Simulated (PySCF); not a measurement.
# GeH⁺: the SCF solver's settings

The same problem is solved with other solver options, one edit a run.

Program: PySCF 2.14.0. Level of theory: each script names its method and basis. These are calculated values, not measurements.

### 1 Starting geometry

GeH⁺: 2 atoms, charge 1, spin multiplicity 1.

Bond lengths: Ge1–H2 1.580 Å.

### 2 Base script

input.py reads:

```python
from pyscf import gto, scf, cc

mol = gto.M(
    atom='Ge 0 0 0; H 0 0 1.58',
    basis='6-31g*',
    charge=1,
    spin=0,
    verbose=4,
)
mf = scf.RHF(mol)
mf.kernel()
mycc = cc.CCSD(mf)
mycc.kernel()
mycc.ccsd_t()
mf.dip_moment()
print('orbital energies (hartree):', mf.mo_energy[..., max(0, mol.nelec[1]-3):mol.nelec[0]+3].round(4))
```

Command:

```bash
$ OMP_NUM_THREADS=1 python input.py
```

The log of this run is left out.

Base result: E(SCF) = -2075.336811 Eh, 8 cycles, E(CCSD) − E(SCF) = -0.24328 Eh, (T) = -0.00437 Eh.

The bond length is a typed value, not an optimised one. The dipole of an ion depends on the origin.

### 3 Level shift 0.3 hartree

Edit 1 changes level shift: none → 0.3 hartree.

input.py: that of step 2 with these lines changed.

```diff
@@ -10,2 +10,3 @@
 mf = scf.RHF(mol)
+mf.level_shift = 0.3
 mf.kernel()
```

Command:

```bash
$ OMP_NUM_THREADS=1 python input.py
```

The program printed, cut to the lines that bear on the results:

```text
[lines on the frontier levels of each cycle are left out]
PySCF version 2.14.0

[INPUT] verbose = 4
[INPUT] num. atoms = 2
[INPUT] num. electrons = 32
[INPUT] charge = 1
[INPUT] spin (= nelec alpha-beta = 2S) = 0
[INPUT] symmetry False subgroup None
[INPUT] Mole.unit = angstrom
[INPUT] Symbol           X                Y                Z      unit          X                Y                Z       unit  Magmom
[INPUT]  1 Ge     0.000000000000   0.000000000000   0.000000000000 AA    0.000000000000   0.000000000000   0.000000000000 Bohr   0.0
[INPUT]  2 H      0.000000000000   0.000000000000   1.580000000000 AA    0.000000000000   0.000000000000   2.985767276813 Bohr   0.0

nuclear repulsion = 10.717513132557
number of shells = 14
number of NR pGTOs = 99
number of NR cGTOs = 34
basis = 6-31g*
ecp = {}

******** <class 'pyscf.scf.hf.RHF'> ********
method = RHF
initial guess = minao
damping factor = 0
level_shift factor = 0.3
DIIS = <class 'pyscf.scf.diis.CDIIS'>
diis_start_cycle = 1
diis_space = 8
diis_damp = 0
SCF conv_tol = 1e-09
SCF conv_tol_grad = None
SCF max_cycles = 50
direct_scf = True
direct_scf_tol = 1e-13
Set gradient conv threshold to 3.16228e-05
Initial guess from minao.
init E= -2074.704432178
cycle= 1 E= -2075.30625909464  delta_E= -0.602  |g|= 0.253  |ddm|= 1.19
cycle= 2 E= -2075.33195944449  delta_E= -0.0257  |g|= 0.123  |ddm|= 0.445
cycle= 3 E= -2075.33584256476  delta_E= -0.00388  |g|= 0.0368  |ddm|= 0.142
cycle= 4 E= -2075.33667418394  delta_E= -0.000832  |g|= 0.0132  |ddm|= 0.0787
cycle= 5 E= -2075.33679575826  delta_E= -0.000122  |g|= 0.00398  |ddm|= 0.0322
cycle= 6 E= -2075.3368093991  delta_E= -1.36e-05  |g|= 0.00124  |ddm|= 0.0122
cycle= 7 E= -2075.33681078292  delta_E= -1.38e-06  |g|= 0.000385  |ddm|= 0.00422
cycle= 8 E= -2075.33681092013  delta_E= -1.37e-07  |g|= 0.00012  |ddm|= 0.00142
cycle= 9 E= -2075.33681093397  delta_E= -1.38e-08  |g|= 3.73e-05  |ddm|= 0.000478
cycle= 10 E= -2075.33681093535  delta_E= -1.37e-09  |g|= 1.17e-05  |ddm|= 0.000156
cycle= 11 E= -2075.33681093549  delta_E= -1.39e-10  |g|= 3.68e-06  |ddm|= 5.15e-05
Extra cycle  E= -2075.3368109355  delta_E= -1.64e-11  |g|= 1.25e-06  |ddm|= 1.58e-05
converged SCF energy = -2075.3368109355

******** <class 'pyscf.cc.ccsd.CCSD'> ********
CC2 = 0
CCSD nocc = 16, nmo = 34
max_cycle = 50
direct = 0
conv_tol = 1e-07
conv_tol_normt = 1e-05
diis_space = 6
diis_start_cycle = 0
diis_start_energy_diff = 1e+09
Init t2, MP2 energy = -2075.57989507205  E_corr(MP2) -0.243084136544327
Init E_corr(CCSD) = -0.243084136545494
cycle = 1  E_corr(CCSD) = -0.230671715936476  dE = 0.0124124206  norm(t1,t2) = 0.0533243
cycle = 2  E_corr(CCSD) = -0.241494712270184  dE = -0.0108229963  norm(t1,t2) = 0.021686
cycle = 3  E_corr(CCSD) = -0.241590440116993  dE = -9.57278468e-05  norm(t1,t2) = 0.010063
cycle = 4  E_corr(CCSD) = -0.243355161694054  dE = -0.00176472158  norm(t1,t2) = 0.00364615
cycle = 5  E_corr(CCSD) = -0.243301422250124  dE = 5.37394439e-05  norm(t1,t2) = 0.000610186
cycle = 6  E_corr(CCSD) = -0.243274528317244  dE = 2.68939329e-05  norm(t1,t2) = 0.00014781
cycle = 7  E_corr(CCSD) = -0.243279948287149  dE = -5.4199699e-06  norm(t1,t2) = 5.53221e-05
cycle = 8  E_corr(CCSD) = -0.243280056116578  dE = -1.07829429e-07  norm(t1,t2) = 1.50408e-05
cycle = 9  E_corr(CCSD) = -0.243279575810987  dE = 4.80305591e-07  norm(t1,t2) = 5.46253e-06
cycle = 10  E_corr(CCSD) = -0.243279883308612  dE = -3.07497625e-07  norm(t1,t2) = 1.35391e-06
cycle = 11  E_corr(CCSD) = -0.243279861254791  dE = 2.20538213e-08  norm(t1,t2) = 3.43958e-07
CCSD converged
E(CCSD) = -2075.580090796756  E_corr = -0.2432798612547911
CCSD(T) correction = -0.00437452726548824

WARN: System has nonzero charge 1; the dipole moment is origin-dependent.
Location of origin: [0. 0. 0.]

Dipole moment(X, Y, Z, Debye):  0.00000, -0.00000,  0.77708
orbital energies (hartree): [-1.9633 -0.919  -0.6475 -0.2509 -0.2509 -0.0444]
```

It took 2 s on 1 thread of Arm Neoverse V1, shared host.

This run: E(SCF) = -2075.336811 Eh (no change), 11 cycles, E(CCSD) − E(SCF) = -0.24328 Eh, (T) = -0.00437 Eh.

### 4 Initial guess atom

Edit 2 changes initial guess: minao → atom.

input.py: that of step 2 with these lines changed.

```diff
@@ -10,2 +10,3 @@
 mf = scf.RHF(mol)
+mf.init_guess = 'atom'
 mf.kernel()
```

Command:

```bash
$ OMP_NUM_THREADS=1 python input.py
```

The program printed:

```text
[... 22 set-up lines left out, the same as in an earlier log ...]
initial guess = atom
[... 1 set-up line left out, the same as in an earlier log ...]
level_shift factor = 0
[... 10 set-up lines left out, the same as in an earlier log ...]
Initial guess from superposition of atomic densities.
Spherically averaged atomic HF for {'H', 'Ge'}
[... 1 set-up line left out, the same as in an earlier log ...]
******** <class 'pyscf.scf.atom_hf.AtomSphAverageRHF'> ********
method = AtomSphAverageRHF
[... 2 set-up lines left out, the same as in an earlier log ...]
level_shift factor = 0
[... 9 set-up lines left out, the same as in an earlier log ...]
atom = Ge
[... 2 set-up lines left out, the same as in an earlier log ...]
init E= -2074.16392170475
cycle= 1 E= -2074.81801160008  delta_E= -0.654  |g|=    0  |ddm|= 0.557
cycle= 2 E= -2074.81901869668  delta_E= -0.00101  |g|=    0  |ddm|= 0.115
cycle= 3 E= -2074.81941093467  delta_E= -0.000392  |g|=    0  |ddm|= 0.0258
cycle= 4 E= -2074.81941330399  delta_E= -2.37e-06  |g|=    0  |ddm|= 0.00403
cycle= 5 E= -2074.81941336887  delta_E= -6.49e-08  |g|=    0  |ddm|= 0.00119
cycle= 6 E= -2074.81941337049  delta_E= -1.62e-09  |g|=    0  |ddm|= 0.000254
cycle= 7 E= -2074.81941337049  delta_E= -5e-12  |g|=    0  |ddm|= 1.15e-05
Extra cycle  E= -2074.81941337049  delta_E= 4.55e-13  |g|=    0  |ddm|= 3.46e-07
Atomic HF for atom  Ge  converged. SCF energy = -2074.81941337049

******** 1 electron system ********
Atomic HF for atom  H  converged. SCF energy = -0.49823291072907

init E= -2075.40817786206
  HOMO = -0.294796298042912  LUMO = -0.0968352414231194  gap/eV = 5.38679
cycle= 1 E= -2075.31242288538  delta_E= 0.0958  |g|= 0.196  |ddm|= 1.11
  HOMO = -0.665276350519606  LUMO = -0.283830605360155  gap/eV = 10.37967
cycle= 2 E= -2075.3354594797  delta_E= -0.023  |g|= 0.0794  |ddm|= 0.572
  HOMO = -0.650925009038519  LUMO = -0.257860273403996  gap/eV = 10.69584
cycle= 3 E= -2075.33662923358  delta_E= -0.00117  |g|= 0.0303  |ddm|= 0.0747
  HOMO = -0.647351316781656  LUMO = -0.250713692513497  gap/eV = 10.79306
cycle= 4 E= -2075.33680419311  delta_E= -0.000175  |g|= 0.00336  |ddm|= 0.0384
  HOMO = -0.64735339442454  LUMO = -0.250850913565058  gap/eV = 10.78938
cycle= 5 E= -2075.33681079143  delta_E= -6.6e-06  |g|= 0.000388  |ddm|= 0.0104
  HOMO = -0.647461613879601  LUMO = -0.250910447902486  gap/eV = 10.79071
cycle= 6 E= -2075.33681093411  delta_E= -1.43e-07  |g|= 3.77e-05  |ddm|= 0.00239
  HOMO = -0.647457690473733  LUMO = -0.250916411172117  gap/eV = 10.79044
cycle= 7 E= -2075.33681093546  delta_E= -1.36e-09  |g|= 6.47e-06  |ddm|= 0.000212
  HOMO = -0.647457584814906  LUMO = -0.250916053918485  gap/eV = 10.79044
cycle= 8 E= -2075.3368109355  delta_E= -3.64e-11  |g|= 5.34e-07  |ddm|= 3.68e-05
  HOMO = -0.647457541684775  LUMO = -0.250916040556669  gap/eV = 10.79044
Extra cycle  E= -2075.3368109355  delta_E= -1.36e-12  |g|= 1.53e-07  |ddm|= 1.42e-06
converged SCF energy = -2075.3368109355

******** <class 'pyscf.cc.ccsd.CCSD'> ********
CC2 = 0
CCSD nocc = 16, nmo = 34
max_cycle = 50
direct = 0
conv_tol = 1e-07
conv_tol_normt = 1e-05
diis_space = 6
diis_start_cycle = 0
diis_start_energy_diff = 1e+09
Init t2, MP2 energy = -2075.57989507143  E_corr(MP2) -0.243084135923047
Init E_corr(CCSD) = -0.243084135923059
cycle = 1  E_corr(CCSD) = -0.230671714771329  dE = 0.0124124212  norm(t1,t2) = 0.0533179
cycle = 2  E_corr(CCSD) = -0.241494711551124  dE = -0.0108229968  norm(t1,t2) = 0.0216843
cycle = 3  E_corr(CCSD) = -0.241590460061474  dE = -9.57485103e-05  norm(t1,t2) = 0.0100627
cycle = 4  E_corr(CCSD) = -0.24335515315951  dE = -0.0017646931  norm(t1,t2) = 0.00364486
cycle = 5  E_corr(CCSD) = -0.243301404829743  dE = 5.37483298e-05  norm(t1,t2) = 0.000610178
cycle = 6  E_corr(CCSD) = -0.243274525769174  dE = 2.68790606e-05  norm(t1,t2) = 0.000147773
cycle = 7  E_corr(CCSD) = -0.243279944887554  dE = -5.41911838e-06  norm(t1,t2) = 5.52968e-05
cycle = 8  E_corr(CCSD) = -0.243280054751705  dE = -1.09864151e-07  norm(t1,t2) = 1.50401e-05
cycle = 9  E_corr(CCSD) = -0.243279574824705  dE = 4.79927e-07  norm(t1,t2) = 5.46234e-06
cycle = 10  E_corr(CCSD) = -0.243279882271343  dE = -3.07446638e-07  norm(t1,t2) = 1.35309e-06
cycle = 11  E_corr(CCSD) = -0.243279860243865  dE = 2.20274785e-08  norm(t1,t2) = 3.43844e-07
CCSD converged
E(CCSD) = -2075.580090795746  E_corr = -0.2432798602438648
CCSD(T) correction = -0.00437452821847353

WARN: System has nonzero charge 1; the dipole moment is origin-dependent.
Location of origin: [0. 0. 0.]

Dipole moment(X, Y, Z, Debye): -0.00000,  0.00000,  0.77708
orbital energies (hartree): [-1.9633 -0.919  -0.6475 -0.2509 -0.2509 -0.0444]
```

Wall time 2 s (1 thread of Arm Neoverse V1, shared host).

This run: E(SCF) = -2075.336811 Eh (no change), 8 cycles, E(CCSD) − E(SCF) = -0.24328 Eh, (T) = -0.00437 Eh.

### 5 Initial guess 1e

Edit 3 changes initial guess: minao → 1e.

input.py: that of step 2 with these lines changed.

```diff
@@ -10,2 +10,3 @@
 mf = scf.RHF(mol)
+mf.init_guess = '1e'
 mf.kernel()
```

Command:

```bash
$ OMP_NUM_THREADS=1 python input.py
```

The program printed:

```text
[... 22 set-up lines left out, the same as in an earlier log ...]
initial guess = 1e
[... 12 set-up lines left out, the same as in an earlier log ...]
Initial guess from hcore.
[... 1 set-up line left out, the same as in an earlier log ...]
WARN: HOMO -23.2734573124398 == LUMO -23.2734573124398
[... 1 set-up line left out, the same as in an earlier log ...]
init E= -2046.37556370778
  HOMO = 0.432487741787451  LUMO = 0.511511278157119  gap/eV = 2.15034
cycle= 1 E= -2011.9674811611  delta_E= 34.4  |g|= 14.9  |ddm|= 22.2
  HOMO = -3.65133859531497  LUMO = -3.54639564491537  gap/eV = 2.85564
cycle= 2 E= -2061.18480611819  delta_E= -49.2  |g|= 8.83  |ddm|= 21.8
  HOMO = -0.836289165073528  LUMO = -0.709465440551136  gap/eV = 3.45105
cycle= 3 E= -2074.96021770126  delta_E= -13.8  |g|=  1.8  |ddm|= 4.38
  HOMO = -0.685952320095537  LUMO = -0.251220116706918  gap/eV = 11.82967
cycle= 4 E= -2075.3064683978  delta_E= -0.346  |g|= 0.367  |ddm|= 1.43
  HOMO = -0.635498905917652  LUMO = -0.236421804584412  gap/eV = 10.85944
cycle= 5 E= -2075.33644970216  delta_E= -0.03  |g|= 0.0256  |ddm|= 0.628
  HOMO = -0.645837019386619  LUMO = -0.249081584644044  gap/eV = 10.79627
cycle= 6 E= -2075.33679675079  delta_E= -0.000347  |g|= 0.00631  |ddm|= 0.0634
  HOMO = -0.647427357969156  LUMO = -0.250888730403789  gap/eV = 10.79037
cycle= 7 E= -2075.33681072972  delta_E= -1.4e-05  |g|= 0.000624  |ddm|= 0.0133
  HOMO = -0.647469457849928  LUMO = -0.250925226500688  gap/eV = 10.79052
cycle= 8 E= -2075.33681093  delta_E= -2e-07  |g|= 7.79e-05  |ddm|= 0.00245
  HOMO = -0.64745887218394  LUMO = -0.250918417006483  gap/eV = 10.79042
cycle= 9 E= -2075.33681093545  delta_E= -5.45e-09  |g|= 9.74e-06  |ddm|= 0.000461
  HOMO = -0.647457487603417  LUMO = -0.250915971236713  gap/eV = 10.79044
cycle= 10 E= -2075.3368109355  delta_E= -5.64e-11  |g|= 1.2e-06  |ddm|= 4.1e-05
  HOMO = -0.647457554040423  LUMO = -0.250916076004638  gap/eV = 10.79044
Extra cycle  E= -2075.3368109355  delta_E= 2.27e-12  |g|= 5.68e-07  |ddm|= 2.77e-06
converged SCF energy = -2075.3368109355

******** <class 'pyscf.cc.ccsd.CCSD'> ********
CC2 = 0
CCSD nocc = 16, nmo = 34
max_cycle = 50
direct = 0
conv_tol = 1e-07
conv_tol_normt = 1e-05
diis_space = 6
diis_start_cycle = 0
diis_start_energy_diff = 1e+09
Init t2, MP2 energy = -2075.57989506653  E_corr(MP2) -0.243084131030439
Init E_corr(CCSD) = -0.243084131030493
cycle = 1  E_corr(CCSD) = -0.230671719682079  dE = 0.0124124113  norm(t1,t2) = 0.0533326
cycle = 2  E_corr(CCSD) = -0.2414947124651  dE = -0.0108229928  norm(t1,t2) = 0.0216923
cycle = 3  E_corr(CCSD) = -0.241590385685533  dE = -9.56732204e-05  norm(t1,t2) = 0.0100633
cycle = 4  E_corr(CCSD) = -0.243355260227801  dE = -0.00176487454  norm(t1,t2) = 0.00364955
cycle = 5  E_corr(CCSD) = -0.243301448999787  dE = 5.3811228e-05  norm(t1,t2) = 0.000610218
cycle = 6  E_corr(CCSD) = -0.243274529553109  dE = 2.69194467e-05  norm(t1,t2) = 0.000147874
cycle = 7  E_corr(CCSD) = -0.24327995241915  dE = -5.42286604e-06  norm(t1,t2) = 5.53652e-05
cycle = 8  E_corr(CCSD) = -0.243280057129643  dE = -1.04710494e-07  norm(t1,t2) = 1.50432e-05
cycle = 9  E_corr(CCSD) = -0.243279575769724  dE = 4.81359919e-07  norm(t1,t2) = 5.4631e-06
cycle = 10  E_corr(CCSD) = -0.243279883650131  dE = -3.07880407e-07  norm(t1,t2) = 1.35524e-06
cycle = 11  E_corr(CCSD) = -0.243279861480034  dE = 2.21700974e-08  norm(t1,t2) = 3.44224e-07
CCSD converged
E(CCSD) = -2075.580090796982  E_corr = -0.2432798614800336
CCSD(T) correction = -0.00437452617574023

WARN: System has nonzero charge 1; the dipole moment is origin-dependent.
Location of origin: [0. 0. 0.]

Dipole moment(X, Y, Z, Debye):  0.00000,  0.00000,  0.77709
orbital energies (hartree): [-1.9633 -0.919  -0.6475 -0.2509 -0.2509 -0.0444]
```

Wall time 1.9 s (1 thread of Arm Neoverse V1, shared host).

This run: E(SCF) = -2075.336811 Eh (no change), 10 cycles, E(CCSD) − E(SCF) = -0.24328 Eh, (T) = -0.00437 Eh.

(Part 1 of 2 ends here.)
